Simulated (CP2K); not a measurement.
# C2H6BFSi (SMILES B[Si@@H]1C[C@H]1F): GFN2-xTB, part 2 of 2

CP2K 2026.2.

## 3. The distorted shape, same level

Input file molecule.xyz:

```xyz
11

B     -0.907305    -1.630210    -0.907074
Si     0.435714    -0.627762    -0.071432
C      0.013129     0.747788     1.144407
C      0.286127     1.302802    -0.181499
F      1.643283     1.828712    -0.307268
H     -1.955384    -1.224966    -1.135089
H     -0.851867    -2.793602    -1.278059
H      1.768044    -1.154165     0.206347
H      0.717737     0.951105     1.930086
H     -1.017782     0.927090     1.314849
H     -0.194232     1.813609    -0.829338
```

Input file calc.inp:

```
&GLOBAL
   PROJECT calc
   RUN_TYPE ENERGY_FORCE
   PRINT_LEVEL MEDIUM
&END GLOBAL
&FORCE_EVAL
   METHOD QUICKSTEP
   &DFT
      &QS
         METHOD XTB
         EPS_DEFAULT 1.0E-10
         &XTB
            GFN_TYPE TBLITE
            &TBLITE
               METHOD GFN2
            &END TBLITE
            CHECK_ATOMIC_CHARGES F
         &END XTB
      &END QS
      &POISSON
         PERIODIC NONE
         POISSON_SOLVER ANALYTIC
      &END POISSON
      &SCF
         SCF_GUESS ATOMIC
         EPS_SCF 1.0E-07
         MAX_SCF 150
         ADDED_MOS 8
         &DIAGONALIZATION
            ALGORITHM STANDARD
         &END DIAGONALIZATION
         &MIXING
            METHOD DIRECT_P_MIXING
            ALPHA 0.4
         &END MIXING
         &SMEAR ON
            METHOD FERMI_DIRAC
            ELECTRONIC_TEMPERATURE [K] 300
         &END SMEAR
      &END SCF
      &PRINT
         &MOMENTS
            PERIODIC F
            REFERENCE COM
            MAX_MOMENT 1
         &END MOMENTS
         &MO ON
            ENERGIES T
            OCCUPATION_NUMBERS T
            NDIGITS 6
            &EACH
               QS_SCF 0
            &END EACH
            ADD_LAST NUMERIC
         &END MO
         &HIRSHFELD OFF
         &END HIRSHFELD
      &END PRINT
   &END DFT
   &SUBSYS
      &CELL
         ABC 19.7 20.6 19.2
         PERIODIC NONE
      &END CELL
      &TOPOLOGY
         COORD_FILE_NAME molecule.xyz
         COORD_FILE_FORMAT XYZ
         &CENTER_COORDINATES
         &END CENTER_COORDINATES
      &END TOPOLOGY
   &END SUBSYS
   &PRINT
      &FORCES ON
      &END FORCES
   &END PRINT
&END FORCE_EVAL
```

Command:

```console
$ OMP_NUM_THREADS=1 cp2k.psmp -i calc.inp -o calc.out
```

Standard output:

```text
CP2K| version string:                                       CP2K version 2026.2
 CP2K| Input file name                                                  calc.inp

 GLOBAL| Basis set file name                                           BASIS_SET
 GLOBAL| Potential file name                                           POTENTIAL
 GLOBAL| Coordinate file name                                       molecule.xyz
 GLOBAL| Method name                                                        CP2K
 GLOBAL| Project name                                                       calc
 GLOBAL| Run type                                                   ENERGY_FORCE
 GLOBAL| FFT library                                                       FFTW3
 GLOBAL| Diagonalization library                                       ScaLAPACK
 GLOBAL| Global print level                                               MEDIUM
 GLOBAL| Total number of message passing processes                             1
 GLOBAL| Number of threads for this process                                    1
 GLOBAL| CPU model name                                                  UNKNOWN

 CELL| Volume [angstrom^3]:                                          7791.744000
 CELL| Vector a [angstrom]:      19.700     0.000     0.000   |a| =    19.700000
 CELL| Vector b [angstrom]:       0.000    20.600     0.000   |b| =    20.600000
 CELL| Vector c [angstrom]:       0.000     0.000    19.200   |c| =    19.200000
 CELL| Angle (b,c), alpha [degree]:                                    90.000000
 CELL| Angle (a,c), beta  [degree]:                                    90.000000
 CELL| Angle (a,b), gamma [degree]:                                    90.000000
 CELL| Numerically orthorhombic:                                             YES
 CELL| Periodicity                                                          NONE

 GENERATE|  Preliminary Number of Bonds generated:                             0
 GENERATE|  Achieved consistency in connectivity generation.

                  #####   #####        #     #   #     #       #
                 #     # #     #      #    ##### #     #   # #####  ####
                 #     # #           #       #   ###   #       #   #    #
                 #     #  #####     #        #   #  #  #   #   #   ######
                 #   # #       #   #         #   #   # #   #   #   #
                 #    #  #     #  #          #   #  #  # # #   #    #   #
                  #### #  #####  #           #   ###   ##  #   #     ###

                                   GFN2-xTB
                                 Version 0.0

 xTB| Parameter file                                             xTB1_parameters
 xTB| Basis expansion STO-NG                                                   6
 xTB| Basis expansion STO-NG for Hydrogen                                      4
 xTB| Repulsive pair potential accuracy                               0.1000E-09
 xTB| Repulsive enhancement factor                                      0.000000
 xTB| Halogen interaction potential                                            T
 xTB| Halogen interaction potential cutoff radius                         20.000
 xTB| Nonbonded interactions                                                   F
 xTB| vdW potential type:                                              DFTD3(BJ)
 xTB| D3 Dispersion: Parameter                                         dftd3.dat
 xTB| Huckel constants ks kp kd                        1.850     2.250     2.000
 xTB| Huckel constants ksp k2sh                                  2.080     2.850
 xTB| Mataga-Nishimoto exponent                                            2.000
 xTB| Repulsion potential exponent                                         1.500
 xTB| Coordination number scaling kcn(s) kcn(p) kc     0.006    -0.003    -0.005
 xTB| Electronegativity scaling                                           -0.007
 xTB| Halogen potential scaling kxr kx2                          1.300     0.440
 xTB| SCC mixer:                                                       AUTO
 xTB| tblite accuracy:                                                 1.000E+00
 xTB| tblite SCC mixer damping:                                            0.400
 xTB| tblite SCC mixer iterations:                                           250
 xTB| tblite SCC mixer memory:                                               250
 xTB| tblite SCC mixer solver:                                         GVD
 xTB| tblite SCC mixer omega0:                                         1.000E-02
 xTB| tblite SCC mixer min weight:                                     1.000E+00
 xTB| tblite SCC mixer max weight:                                     1.000E+05
 xTB| tblite SCC mixer weight factor:                                  1.000E-02

 ATOMIC KIND INFORMATION

  1. Atomic kind: B                                     Number of atoms:       1

     Orbital Basis Set                                                 B _STO-4G

       Number of orbital shell sets:                                           2
       Number of orbital shells:                                               2
       Number of primitive Cartesian functions:                                8
       Number of Cartesian basis functions:                                    4
       Number of spherical basis functions:                                    4
       Norm type:                                                              3

     AE Potential information for                                          Boron
       Gaussian exponent of the core charge distribution:               2.974420
       Electronic configuration (s p d ...):                       2   1   0   0

[... 126 lines left out ...]
 Number of orbital functions:                                                 31
 Number of independent orbital functions:                                     31

 SCF WAVEFUNCTION OPTIMIZATION

  Step     Update method      Time    Convergence         Total energy    Change
  ------------------------------------------------------------------------------
     1 TBLite/Diag 0.40E+00    0.0     1.39518831       -11.3961365537 -1.14E+01
     2 TBLite/Diag 0.40E+00    0.0     1.40723982       -11.2285446920  1.68E-01
     3 TBLite/Diag 0.40E+00    0.0     1.63372153       -14.8430699437 -3.61E+00
     4 TBLite/Diag 0.40E+00    0.0     0.18643797       -14.8889526447 -4.59E-02
     5 TBLite/Diag 0.40E+00    0.0     0.01513203       -14.8960833358 -7.13E-03
     6 TBLite/Diag 0.40E+00    0.0     0.06058719       -14.9213239043 -2.52E-02
     7 TBLite/Diag 0.40E+00    0.0     0.01954895       -14.9205406864  7.83E-04
     8 TBLite/Diag 0.40E+00    0.0     0.04861904       -14.9265745130 -6.03E-03
     9 TBLite/Diag 0.40E+00    0.0     0.00537597       -14.9266192091 -4.47E-05
    10 TBLite/Diag 0.40E+00    0.0     0.01121261       -14.9267093804 -9.02E-05
    11 TBLite/Diag 0.40E+00    0.0     0.00086470       -14.9267204554 -1.11E-05
    12 TBLite/Diag 0.40E+00    0.0     0.00300647       -14.9267372204 -1.68E-05
    13 TBLite/Diag 0.40E+00    0.0     0.00035536       -14.9267370703  1.50E-07
    14 TBLite/Diag 0.40E+00    0.0     0.00021409       -14.9267372401 -1.70E-07
    15 TBLite/Diag 0.40E+00    0.0     0.00006256       -14.9267372481 -7.97E-09
    16 TBLite/Diag 0.40E+00    0.0     0.00005123       -14.9267372614 -1.33E-08
    17 TBLite/Diag 0.40E+00    0.0     0.00002208       -14.9267372643 -2.91E-09
    18 TBLite/Diag 0.40E+00    0.0     0.00002980       -14.9267372657 -1.38E-09
    19 TBLite/Diag 0.40E+00    0.0     0.00000210       -14.9267372657 -2.79E-11
    20 TBLite/Diag 0.40E+00    0.0     0.00000187       -14.9267372657 -9.08E-12
    21 TBLite/Diag 0.40E+00    0.0     0.00000039       -14.9267372657 -9.41E-14
    22 TBLite/Diag 0.40E+00    0.0     0.00000008       -14.9267372657 -4.62E-14

  *** SCF run converged in    22 steps ***

  Core Hamiltonian energy:                                    -15.14721361130406
  Repulsive potential energy:                                   0.18095989873511
  Electrostatic energy:                                         0.04510774108938
  Self-consistent dispersion energy:                           -0.00559793033059
  Non-self consistent dispersion energy:                        0.00000663609528
  Correction for halogen bonding:                               0.00000000000000
  Electronic entropic energy:                                  -0.00000000000000
  Fermi energy:                                                -0.31970712660897

  Total energy:                                               -14.92673726571488
  Total energy (extrapolated to T->0):                        -14.92673726571488

 MULLIKEN POPULATION ANALYSIS

  # Atom   Element   Kind        Atomic population                    Net charge
       1     B          1                 2.862899                      0.137101
       2     Si         2                 3.620839                      0.379161
       3     C          3                 4.155965                     -0.155965
[... 7 lines of this table left out ...]
      11     H          5                 0.945300                      0.054700
 # Total charge                          28.000000                     -0.000000

 TB_DIPOLE| Dipole type                                             non-periodic
 TB_DIPOLE| Ref. Point [Bohr]      19.55768476      20.86189288      17.39909236
 TB_DIPOLE| Moment [a.u.]          -0.62846081      -0.81438748       0.18371430
 TB_DIPOLE| Moment [Debye]         -1.59738790      -2.06996631       0.46695513
 TB_DIPOLE| Derivative [a.u.]       0.00000000       0.00000000       0.00000000

 MO| EIGENVALUES AND OCCUPATION NUMBERS
 MO|
 MO|  Index      Eigenvalue [a.u.]        Eigenvalue [eV]             Occupation
 MO|      1              -0.779883             -21.221686               2.000000
 MO|      2              -0.742426             -20.202441               2.000000
 MO|      3              -0.597659             -16.263120               2.000000
[... 27 lines of this table left out ...]
 MO|     31               0.822798              22.389468               0.000000
 MO| Sum:                                                              28.000000
 MO| E(Fermi):           -0.319707 a.u.         -8.699673 eV

 ENERGY| Total FORCE_EVAL ( QS ) energy [hartree]            -14.926737265714879

 FORCES| Atomic forces [hartree/bohr]
 FORCES|   Atom     x               y               z               |f|
 FORCES|      1 -8.96595527E-03 -3.11093736E-02 -1.14769543E-02   3.43497010E-02
 FORCES|      2  3.75525773E-03 -1.96914037E-02 -5.38038699E-03   2.07557680E-02
 FORCES|      3 -8.85796160E-03  7.71024688E-03  1.78234654E-03   1.18780533E-02
[... 8 lines of this table left out ...]
 FORCES| Sum     2.35922393E-16  1.66533454E-16  1.80411242E-16
 FORCES| Total atomic force                                       3.40501076E-16

 MEMORY| Estimated peak process memory [MiB]                                 140

 -------------------------------------------------------------------------------
 ----                             MULTIGRID INFO                            ----
 -------------------------------------------------------------------------------
 total grid count     :          1482              cutoff [a.u.]            1.00

 -------------------------------------------------------------------------------
 -                                                                             -
 -                                T I M I N G                                  -
 -                                                                             -
 -------------------------------------------------------------------------------
 SUBROUTINE                       CALLS  ASD         SELF TIME        TOTAL TIME
                                MAXIMUM       AVERAGE  MAXIMUM  AVERAGE  MAXIMUM
 CP2K                                 1  1.0    0.003    0.003    0.063    0.063
 qs_forces                            1  2.0    0.000    0.000    0.054    0.054
 qs_energies                          1  3.0    0.000    0.000    0.051    0.051
 scf_env_do_scf                       1  4.0    0.000    0.000    0.046    0.046
 scf_env_do_scf_inner_loop           22  5.0    0.006    0.006    0.046    0.046
 qs_scf_new_mos                      22  6.0    0.000    0.000    0.029    0.029
 cp_dbcsr_plus_fm_fm_t               24  7.9    0.000    0.000    0.016    0.016
 calculate_dm_sparse                 23  7.0    0.000    0.000    0.015    0.015
 dbcsr_multiply_generic              24  8.9    0.001    0.001    0.012    0.012
 rebuild_ks_matrix                   23  6.9    0.000    0.000    0.009    0.009
 build_tblite_ks_matrix              23  7.9    0.009    0.009    0.009    0.009
 qs_ks_update_qs_env                 22  6.0    0.000    0.000    0.009    0.009
 copy_dbcsr_to_fm                    45  7.4    0.000    0.000    0.006    0.006
 make_m2s                            48  9.9    0.000    0.000    0.006    0.006
 dbcsr_complete_redistribute         93  9.2    0.003    0.003    0.005    0.005
 -------------------------------------------------------------------------------

 -------------------------------------------------------------------------------
```

It took 0.3 s on 1 thread of Arm Neoverse V1, shared host.

## 4. What came out

This closing draws on all 2 parts.

Level: GFN2-xTB.

| quantity | value |
| --- | --- |
| first shape: total energy | -14.95668 Eh |
| first shape: dipole moment (from atomic charges alone) | 2.79 D |
| first shape: HOMO energy | -9.61 eV |
| first shape: LUMO energy | -7.90 eV |
| first shape: HOMO–LUMO gap | 1.70 eV |
| first shape: largest force on an atom | 0.007 eV/Å |
| distorted shape: total energy | -14.92674 Eh |
| distorted shape: dipole moment (from atomic charges alone) | 2.66 D |
| distorted shape: HOMO energy | -9.59 eV |
| distorted shape: LUMO energy | -7.82 eV |
| distorted shape: HOMO–LUMO gap | 1.77 eV |
| distorted shape: largest force on an atom | 7.441 eV/Å |
| energy change with the atoms displaced | 0.815 eV |

**Reading.** With the atoms displaced the energy rises by 0.81 eV (18.8 kcal/mol). The dipole (first shape) comes from point charges on the atoms alone, without atomic dipoles, so it is partial. The dipole (distorted shape) comes from point charges on the atoms alone, without atomic dipoles, so it is partial.
